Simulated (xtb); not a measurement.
# GFN1-xTB run of GeH2 (SMILES [H][Ge][H])

Aim: the energy change on altering one bond length of GeH2 at GFN1-xTB, from 2 runs. 

Program for the calculation: xtb 6.7.1.

4 further runs of the same task are left out: 1 that didn't finish, 3 set aside as unsound or not needed.

## (1) The system as given

The species is GeH2 (3 atoms), meant as a singlet with charge 0. SMILES: `[H][Ge][H]`. The shape comes from GFN2-xTB, which is rough for such elements, and wasn't checked as a minimum.

Bond lengths: Ge1–H2 1.609 Å, Ge1–H3 1.607 Å. Angles: H2–Ge1–H3 86.5°.

## (2) Energy and forces at GFN1-xTB

File .CHRG:

```
0
```

File .UHF:

```
0
```

File coord:

```
$coord
      0.008673842912     -0.017102021428     -1.475913897855  ge
      2.076506654784     -0.033674919541      0.752942477096  h
     -2.085180497696      0.050776940969      0.722971420759  h
$end
```

Command:

```console
$ xtb coord --json --gfn 1 --grad > xtb.out
```

Output:

```text
* xtb version 6.7.1
[...]
          :  # basis functions                  14          :
[...]
          :  # electrons                         6          :
[...]
          :  Hamiltonian                  GFN1-xTB          :
[...]
          :  net charge                          0          :
          :  unpaired electrons                  0          :
[...]
   *** convergence criteria satisfied after 8 iterations ***
[...]
         ::                     SUMMARY                     ::
         :::::::::::::::::::::::::::::::::::::::::::::::::::::
         :: total energy              -2.686698382039 Eh    ::
         :: gradient norm              0.034765216530 Eh/a0 ::
         :: HOMO-LUMO gap              2.459746213011 eV    ::
         ::.................................................::
         :: SCC energy                -2.692425055007 Eh    ::
         :: -> electrostatic           0.007740698922 Eh    ::
         :: repulsion energy           0.006051484217 Eh    ::
         :: dispersion energy         -0.000324811249 Eh    ::
         :: halogen bond corr.         0.000000000000 Eh    ::
         :: add. restraining           0.000000000000 Eh    ::
         :: total charge              -0.000000000000 e     ::
         :::::::::::::::::::::::::::::::::::::::::::::::::::::
[...]
         3        2.0000           -0.4016880             -10.9305 (HOMO)
         4                         -0.3112940              -8.4707 (LUMO)
[...]
     #   Z sym  total        # sym  WBO       # sym  WBO       # sym  WBO
 ---------------------------------------------------------------------------
     1  32 ge   1.994 --     3 h    0.997     2 h    0.997
     2   1 h    0.998 --     1 ge   0.997
     3   1 h    0.998 --     1 ge   0.997
 ---------------------------------------------------------------------------
[...]
          | TOTAL ENERGY               -2.686698382039 Eh   |
          | GRADIENT NORM               0.034765216530 Eh/α |
          | HOMO-LUMO GAP               2.459746213011 eV   |
           -------------------------------------------------
[...]
```

Standard error:

```text
normal termination of xtb
```

Wall time 0.035 s (1 thread of AMD EPYC 7R43 (Zen 3), shared host).

## (3) The distorted shape

File input.xyz:

```xyz
3

Ge    -0.16160    -0.00366    -0.60649
H      0.93265    -0.01243     0.57297
H     -1.10343     0.02687     0.38258
```

Command:

```console
$ xtb input.xyz --chrg 0 --gfn 1 --grad --pop --json > input.out
```

Output:

```text
* xtb version 6.7.1
[...]
          :  # basis functions                  14          :
[...]
          :  # electrons                         6          :
[...]
          :  Hamiltonian                  GFN1-xTB          :
[...]
          :  net charge                          0          :
          :  unpaired electrons                  0          :
[...]
   *** convergence criteria satisfied after 8 iterations ***
[...]
         ::                     SUMMARY                     ::
         :::::::::::::::::::::::::::::::::::::::::::::::::::::
         :: total energy              -2.676530797375 Eh    ::
         :: gradient norm              0.116141684434 Eh/a0 ::
         :: HOMO-LUMO gap              2.456241805792 eV    ::
         ::.................................................::
         :: SCC energy                -2.701096268590 Eh    ::
         :: -> electrostatic           0.009870283989 Eh    ::
         :: repulsion energy           0.024889297712 Eh    ::
         :: dispersion energy         -0.000323826498 Eh    ::
         :: halogen bond corr.         0.000000000000 Eh    ::
         :: add. restraining           0.000000000000 Eh    ::
         :: total charge              -0.000000000000 e     ::
         :::::::::::::::::::::::::::::::::::::::::::::::::::::
[...]
         3        2.0000           -0.4056793             -11.0391 (HOMO)
         4                         -0.3154141              -8.5829 (LUMO)
[...]
     #   Z sym  total        # sym  WBO       # sym  WBO       # sym  WBO
 ---------------------------------------------------------------------------
     1  32 Ge   2.002 --     3 H    1.009     2 H    0.993
     2   1 H    0.994 --     1 Ge   0.993
     3   1 H    1.010 --     1 Ge   1.009
 ---------------------------------------------------------------------------
[...]
          | TOTAL ENERGY               -2.676530797375 Eh   |
          | GRADIENT NORM               0.116141684434 Eh/α |
          | HOMO-LUMO GAP               2.456241805792 eV   |
           -------------------------------------------------
[...]
```

Standard error:

```text
normal termination of xtb
```

Run time: 0.034 s. Hardware: 1 thread of AMD EPYC 7R43 (Zen 3), shared host.

## (4) What came out

At GFN1-xTB:

| quantity | value |
| --- | --- |
| first shape: total energy | -2.68670 Eh |
| first shape: dipole moment | 0.83 D |
| first shape: HOMO energy | -10.93 eV |
| first shape: LUMO energy | -8.47 eV |
| first shape: HOMO–LUMO gap | 2.46 eV |
| first shape: dispersion energy | -0.85 kJ/mol |
| first shape: largest force on an atom | 1.374 eV/Å |
| distorted shape: total energy | -2.67653 Eh |
| distorted shape: dipole moment | 0.92 D |
| distorted shape: HOMO energy | -11.04 eV |
| distorted shape: LUMO energy | -8.58 eV |
| distorted shape: HOMO–LUMO gap | 2.46 eV |
| distorted shape: dispersion energy | -0.85 kJ/mol |
| distorted shape: largest force on an atom | 4.275 eV/Å |
| energy change with the Ge1–H3 bond shortened from 1.607 to 1.366 Å | 0.277 eV |

What this shows: With the Ge1–H3 bond shortened from 1.607 to 1.366 Å the energy rises by 0.28 eV (6.4 kcal/mol). The first shape isn't relaxed at this level, so the change isn't measured from a minimum. The largest force (first shape) is 1.37 eV/Å: the shape isn't a stationary point for this species at this level. Mulliken charges (first shape) run from -0.11 on H2 to +0.22 on Ge1. Mulliken charges (distorted shape) run from -0.11 on H2 to +0.18 on Ge1.
